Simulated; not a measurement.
# GeSBr (element-swapped structure): how the settings move a relaxation

Aim: see which settings change the result for GeSBr (element-swapped structure), by how much, and at what cost.

Program: an electronic-structure code. Level of theory: reference: DFT r2SCAN, plane waves, PAW, scalar-relativistic, no spin polarisation. These are calculated values, not measurements.

### Step 1. Starting point

The structure is tetragonal, space group I4/mmm (No. 139). Conventional cell: a = 4.060 Å, b = 4.060 Å, c = 17.407 Å, α = 90.00°, β = 90.00°, γ = 90.00°. Around S (site symmetry 4mm) lie 4 Ge at 2.95 Å. Around Ge (site symmetry mmm) lie 4 Ge at 2.87 Å and 4 S at 2.95 Å. Br (site symmetry 4mm) has 5 S at 3.08 to 3.30 Å as nearest neighbours.

Structure file:

```cif
data_structure
_symmetry_space_group_name_H-M 'P 1'
_symmetry_Int_Tables_number 1
_cell_length_a 4.0604
_cell_length_b 4.0604
_cell_length_c 9.1647
_cell_angle_alpha 77.201
_cell_angle_beta 77.201
_cell_angle_gamma 90.000
_cell_volume 143.49
loop_
_atom_site_label
_atom_site_type_symbol
_atom_site_fract_x
_atom_site_fract_y
_atom_site_fract_z
_atom_site_occupancy
S1 S 0.12300 0.12300 0.75400 1
S2 S 0.87700 0.87700 0.24600 1
Ge1 Ge 0.50000 0.00000 0.00000 1
Ge2 Ge 0.00000 0.50000 0.00000 1
Br1 Br 0.31230 0.31230 0.37540 1
Br2 Br 0.68770 0.68770 0.62460 1
```

### Step 2. Reference

input.yaml reads:

```yaml
crystal:
  lattice:
    - [0.0, 4.06039, 0.0]
    - [4.06039, 0.0, 0.0]
    - [2.030195, 2.030195, -8.703364]
  atoms:
    - { symbol: S, position: [0.123, 0.123, 0.754] }
    - { symbol: S, position: [0.877, 0.877, 0.246] }
    - { symbol: Ge, position: [0.5, 0.0, 0.0] }
    - { symbol: Ge, position: [0.0, 0.5, 0.0] }
    - { symbol: Br, position: [0.3123, 0.3123, 0.3754] }
    - { symbol: Br, position: [0.6877, 0.6877, 0.6246] }
  symmetry: { tolerance: 0.0003 }
kpoints:
  mp_grid: { grid: [5, 5, 5], shift: [0, 0, 0] }
magnetization:
  spin_polarized: false
scf:
  occupations: { method: gaussian, width: 0.0143 }
hamiltonian:
  pseudopotentials: { kind: paw }
  xc: r2scan
basis:
  ecutwfc: 500
output:
  forces: true
  stress: true
  eigenvalues: true
relax:
  max_steps: 40
  cell: {}
```

Run with:

```bash
> dft run input.yaml --threads 1 --pin off --max-ram 2560MiB --backend cpu --events-out ev --progress --plain --runs-dir out
```

Standard output, cut to the lines that bear on the results:

```text
Warning: RAYON_NUM_THREADS=1 ignored (pool sized by the plan → 1); use --threads N
[...]
Pseudopotentials: kind: paw
Pseudopotential: S, paw, valence charge 6, recommended cutoff 500 eV (meta_gga), S.paw
Pseudopotential: Ge, paw, valence charge 14, recommended cutoff 500 eV (meta_gga), Ge.paw
Pseudopotential: Br, paw, valence charge 7, recommended cutoff 500 eV (meta_gga), Br.paw
Functional definition: r2SCAN
[...]
Crystal: 6 atoms, lattice volume = 143.490 Å³
Basis set: ecut = 500 eV, 3695 PW (Γ), exchange–correlation on 120×120×288 points (64 copies of the dense FFT grid, shifted against one another)
Bands: 33, of which v1, the nominal top of the filled ones, is band 27 counted from 1 (26 counted from 0)
Symmetry: 16 space group operations
Space group: I4/mmm (ITA 139), of the structure as read, at distance tolerance 1.6e-3 Å
k-points: 18 of 125
[...]
SCF iter   1: F=—  HF=-15999.731111 eV  |F-HF|=—  |Δ(HF+E_count)|=         —  Δρ=8.08e-3  dr2=1.99e-1  dr2_τ=1.73e-2  ethr=1.77e-3  ⟨swp⟩=7.6  Hψ=2619  notcnv=0
[...]
relax step   1: F+E_penalty+E_count = -15999.71184461 eV  Δ(F+E_penalty+E_count) = +0.000e0 eV  max|allowed force component| = 1.864e0 eV/Å  Δτ_max = 0.0000 Å  P = -5.712 GPa  Ω = 143.490 Å³  (8 SCF iters, dr2 threshold 1.00e-7 eV, accepted)
[...]
E sigma→0 (E₀):  -16000.945948 eV
Entropy (-TS):   -0.001476 eV (-0.246 meV/atom)
Fermi energy:    5.686047 eV
[...]
--- Forces (eV/Å), atoms counted from 1 ---
  atom   1  S      0.00000000     0.00000000    -0.00510675
  atom   2  S      0.00000000     0.00000000     0.00510675
  atom   3  Ge     0.00000000     0.00000000     0.00000000
  atom   4  Ge     0.00000000     0.00000000     0.00000000
  atom   5  Br     0.00000000     0.00000000     0.00553488
  atom   6  Br     0.00000000     0.00000000    -0.00553488
[...]
--- Stress (GPa, compression-positive) ---
       -0.030392       0.000000       0.000000
        0.000000      -0.030392       0.000000
        0.000000       0.000000      -0.025942
  P = ⅓ Tr σ = -0.0289 GPa (-0.289 kbar)
--- Band table (eV; the first three rows and the last of 18) ---
[...]
--- Relaxed structure (6 steps of the walk, 6 accepted, 1 SCFs on fresh bases) ---
  F+E_penalty+E_count = -16000.94668624 eV   max|allowed force component| = 5.535e-3 eV/Å   (the final SCF, on the basis selected at the relaxed cell)
  cell:  # Å, volume = 134.0277 Å³
    - [0.0, 3.9507208406157313, 0.0]
    - [3.9507208406157313, 0.0, 0.0]
    - [1.9753604203078656, 1.9753604203078656, -8.587008009751077]
  atoms:
    - { symbol: S, position: [0.09891547768443576, 0.09891547768443576, 0.8021690446311285] }
    - { symbol: S, position: [0.9010845223155644, 0.9010845223155644, 0.1978309553688713] }
    - { symbol: Ge, position: [0.5, -2.65755245286276e-19, 5.315104905725515e-19] }
    - { symbol: Ge, position: [-2.657552452862757e-19, 0.5, 5.315104905725515e-19] }
    - { symbol: Br, position: [0.31610925220047004, 0.31610925220047004, 0.36778149559906] }
    - { symbol: Br, position: [0.68389074779953, 0.68389074779953, 0.63221850440094] }
```

Wall time 79 s (1 thread of Arm Neoverse V2, shared host); peak memory 0.7 GiB.

### Step 3. Changed: ecutwfc 700 eV

input.yaml, as its differences from that of step 2:

```diff
@@ -23,3 +23,3 @@
 basis:
-  ecutwfc: 500
+  ecutwfc: "700 eV"
 output:
@@ -28,2 +28,6 @@
   eigenvalues: true
+  write_density: true
+  write_potential: true
+  elf: true
+  volumetric_format: npy
 relax:
```

Run with:

```bash
> dft run input.yaml --threads 1 --pin off --max-ram 2560MiB --backend cpu --events-out ev --progress --plain --runs-dir out
```

Standard output, cut to the lines that bear on the results:

```text
Warning: RAYON_NUM_THREADS=1 ignored (pool sized by the plan → 1); use --threads N
[...]
[... 5 set-up lines as earlier in the session ...]
[...]
Crystal: 6 atoms, lattice volume = 143.490 Å³
Basis set: ecut = 700 eV, 6069 PW (Γ), exchange–correlation on 144×144×320 points (64 copies of the dense FFT grid, shifted against one another)
Bands: 33, of which v1, the nominal top of the filled ones, is band 27 counted from 1 (26 counted from 0)
[... 2 set-up lines as earlier in the session ...]
k-points: 18 of 125
[...]
        0.000000       0.000000      -0.017498
  P = ⅓ Tr σ = -0.0197 GPa (-0.197 kbar)
--- Band table (eV; the first three rows and the last of 18) ---
[...]
--- Relaxed structure (6 steps of the walk, 6 accepted, 1 SCFs on fresh bases) ---
  F+E_penalty+E_count = -16000.95410093 eV   max|allowed force component| = 5.261e-3 eV/Å   (the final SCF, on the basis selected at the relaxed cell)
  cell:  # Å, volume = 133.9968 Å³
    - [0.0, 3.9504586197330265, 0.0]
    - [3.9504586197330265, 0.0, 0.0]
    - [1.9752293098665132, 1.9752293098665132, -8.586171067764239]
  atoms:
    - { symbol: S, position: [0.09892628718540358, 0.09892628718540358, 0.8021474256291928] }
    - { symbol: S, position: [0.9010737128145965, 0.9010737128145965, 0.19785257437080708] }
    - { symbol: Ge, position: [0.5, -3.321940566078451e-19, 6.643881132156894e-19] }
    - { symbol: Ge, position: [-3.321940566078447e-19, 0.5, 6.643881132156894e-19] }
    - { symbol: Br, position: [0.316083035890649, 0.316083035890649, 0.36783392821870203] }
    - { symbol: Br, position: [0.683916964109351, 0.683916964109351, 0.6321660717812979] }
```

It took 2.1 min on 1 thread of Arm Neoverse V2, shared host; peak memory 0.95 GiB.

Changing the cutoff moves the energy by -1.2 meV/atom. More plane waves (700 against 500 eV) lower the energy, so the reference carries about that much basis error.

### Step 4. Variant: starting moments, spin_polarized true, lower_state_search off

input.yaml reads:

```yaml
crystal:
  lattice:
    - [0.0, 4.06039, 0.0]
    - [4.06039, 0.0, 0.0]
    - [2.030195, 2.030195, -8.703364]
  atoms:
    - { symbol: S, position: [0.123, 0.123, 0.754], spin: 3.0 }
    - { symbol: S, position: [0.877, 0.877, 0.246], spin: 1.0 }
    - { symbol: Ge, position: [0.5, 0.0, 0.0], spin: 3.0 }
    - { symbol: Ge, position: [0.0, 0.5, 0.0], spin: 3.0 }
    - { symbol: Br, position: [0.3123, 0.3123, 0.3754], spin: 1.0 }
    - { symbol: Br, position: [0.6877, 0.6877, 0.6246], spin: 1.0 }
  symmetry: { tolerance: 0.0003 }
kpoints:
  mp_grid: { grid: [5, 5, 5], shift: [0, 0, 0] }
magnetization:
  spin_polarized: true
scf:
  occupations: { method: gaussian, width: 0.0143 }
  lower_state_search: "off"
hamiltonian:
  pseudopotentials: { kind: paw }
  xc: r2scan
basis:
  ecutwfc: 500
output:
  forces: true
  stress: true
  eigenvalues: true
  write_density: true
  write_potential: true
  elf: true
  volumetric_format: npy
relax:
  max_steps: 40
  cell: {}
```

Run with:

```bash
> dft run input.yaml --threads 1 --pin off --max-ram 2560MiB --backend cpu --events-out ev --progress --plain --runs-dir out
```

Standard output, cut to the lines that bear on the results:

```text
Warning: RAYON_NUM_THREADS=1 ignored (pool sized by the plan → 1); use --threads N
[...]
[... 5 set-up lines as earlier in the session ...]
[...]
Crystal: 6 atoms, lattice volume = 143.490 Å³
Basis set: ecut = 500 eV, 3695 PW (Γ), exchange–correlation on 120×120×288 points (64 copies of the dense FFT grid, shifted against one another)
Bands: 40, of which v1, the nominal top of the filled ones, is band 27 counted from 1 (26 counted from 0)
Symmetry: 8 space group operations
Space group: I4mm (ITA 107), of the structure as read, at distance tolerance 1.6e-3 Å
[...]
  P = ⅓ Tr σ = -0.0199 GPa (-0.199 kbar)
--- Band table (eV; the first three rows and the last of 36) ---
[...]
--- Relaxed structure (6 steps of the walk, 6 accepted, 1 SCFs on fresh bases) ---
  F+E_penalty+E_count = -16000.95246881 eV   max|allowed force component| = 6.295e-3 eV/Å   (the final SCF, on the basis selected at the relaxed cell)
  cell:  # Å, volume = 134.3757 Å³
    - [0.0, 3.951220641854776, 1.0455995629301807e-33]
    - [3.951220641854776, 0.0, -2.838055956524776e-32]
    - [1.975610320927388, 1.975610320927388, -8.607127432030603]
  atoms:
    - { symbol: S, position: [0.09852668537542947, 0.09852668537542947, 0.8029466292491411] }
    - { symbol: S, position: [0.9014733163820619, 0.9014733163820619, 0.1970533672358762] }
    - { symbol: Ge, position: [0.4999999733261356, -2.6673864368868728e-8, 5.3347728737737455e-8] }
    - { symbol: Ge, position: [-2.6673864368868734e-8, 0.4999999733261356, 5.334772873773747e-8] }
    - { symbol: Br, position: [0.3158631700890006, 0.3158631700890006, 0.3682736598219988] }
    - { symbol: Br, position: [0.6841368815012366, 0.6841368815012366, 0.6317262369975267] }
```

Run time: 9.1 min. Hardware: 1 thread of Arm Neoverse V2, shared host; peak memory 0.72 GiB.

Changing the spin polarisation and search for lower states moves the energy by -1.0 meV/atom, and the absolute moment goes from 0.00 to 0.58 μB and the final volume goes from 134.03 to 134.38 Å³. The runs ended in different states; this one is the lower.

### Step 5. Variant: preconditioner kerker_dos

input.yaml, as its differences from that of step 2:

```diff
@@ -19,2 +19,3 @@
   occupations: { method: gaussian, width: 0.0143 }
+  mixing: { preconditioner: kerker_dos }
 hamiltonian:
```

Run with:

```bash
> dft run input.yaml --threads 1 --pin off --max-ram 2560MiB --backend cpu --events-out ev --progress --plain --runs-dir out
```

Standard output, cut to the lines that bear on the results:

```text
Warning: RAYON_NUM_THREADS=1 ignored (pool sized by the plan → 1); use --threads N
[...]
[... 5 set-up lines as earlier in the session ...]
[...]
Crystal: 6 atoms, lattice volume = 143.490 Å³
Basis set: ecut = 500 eV, 3695 PW (Γ), exchange–correlation on 120×120×288 points (64 copies of the dense FFT grid, shifted against one another)
Bands: 33, of which v1, the nominal top of the filled ones, is band 27 counted from 1 (26 counted from 0)
[... 2 set-up lines as earlier in the session ...]
k-points: 18 of 125
[...]
        0.000000      -0.030199       0.000000
        0.000000       0.000000      -0.025249
  P = ⅓ Tr σ = -0.0285 GPa (-0.285 kbar)
--- Band table (eV; the first three rows and the last of 18) ---
[...]
--- Relaxed structure (6 steps of the walk, 6 accepted, 1 SCFs on fresh bases) ---
  F+E_penalty+E_count = -16000.94668851 eV   max|allowed force component| = 5.345e-3 eV/Å   (the final SCF, on the basis selected at the relaxed cell)
  cell:  # Å, volume = 134.0314 Å³
    - [0.0, 3.9507294786794023, 0.0]
    - [3.9507294786794023, 0.0, 0.0]
    - [1.9753647393397011, 1.9753647393397011, -8.587206079284602]
  atoms:
    - { symbol: S, position: [0.0989107981776709, 0.0989107981776709, 0.8021784036446582] }
    - { symbol: S, position: [0.9010892018223292, 0.9010892018223292, 0.1978215963553415] }
    - { symbol: Ge, position: [0.5, -3.958854547480539e-34, 0.0] }
    - { symbol: Ge, position: [-1.85281804094253e-35, 0.5, 0.0] }
    - { symbol: Br, position: [0.3161184495133688, 0.3161184495133688, 0.36776310097326237] }
    - { symbol: Br, position: [0.6838815504866314, 0.6838815504866314, 0.6322368990267373] }
```

Run time: 95 s. Hardware: 1 thread of Arm Neoverse V2, shared host; peak memory 0.71 GiB.

The changed mixing doesn't alter the result here (within 0.5 meV/atom).

### Step 6. All runs together

| run | ending | energy change | pressure (GPa) | gap (eV) | abs. moment (μB) | force (eV/Å) | cycles | time |
| --- | --- | --- | --- | --- | --- | --- | --- | --- |
| reference | converged | 0 | 0.0 | 0.00 | 0.00 | 0.01 | - | 79 s |
| 1: ecutwfc 700 eV | converged | -1.2 meV/atom | 0.0 | 0.00 | 0.00 | 0.01 | - | 2.1 min |
| 2: starting moments, spin_polarized true, lower_state_search off | converged | -1.0 meV/atom | 0.0 | - | 0.58 | 0.01 | - | 9.1 min |
| 3: preconditioner kerker_dos | converged | 0.0 meV/atom | 0.0 | 0.00 | 0.00 | 0.01 | - | 95 s |

Times don't compare one to one where runs were asked for different outputs or read a saved state (see the inputs); cycles may leave out searches for a lower state.

Of the converged runs whose energies compare with the reference's, «ecutwfc 700 eV» moves the energy most (-1.2 meV/atom) and «preconditioner kerker_dos» least (0.0 meV/atom).

The reference is no final answer either: its mesh is coarse for a cell with so small a gap or none.
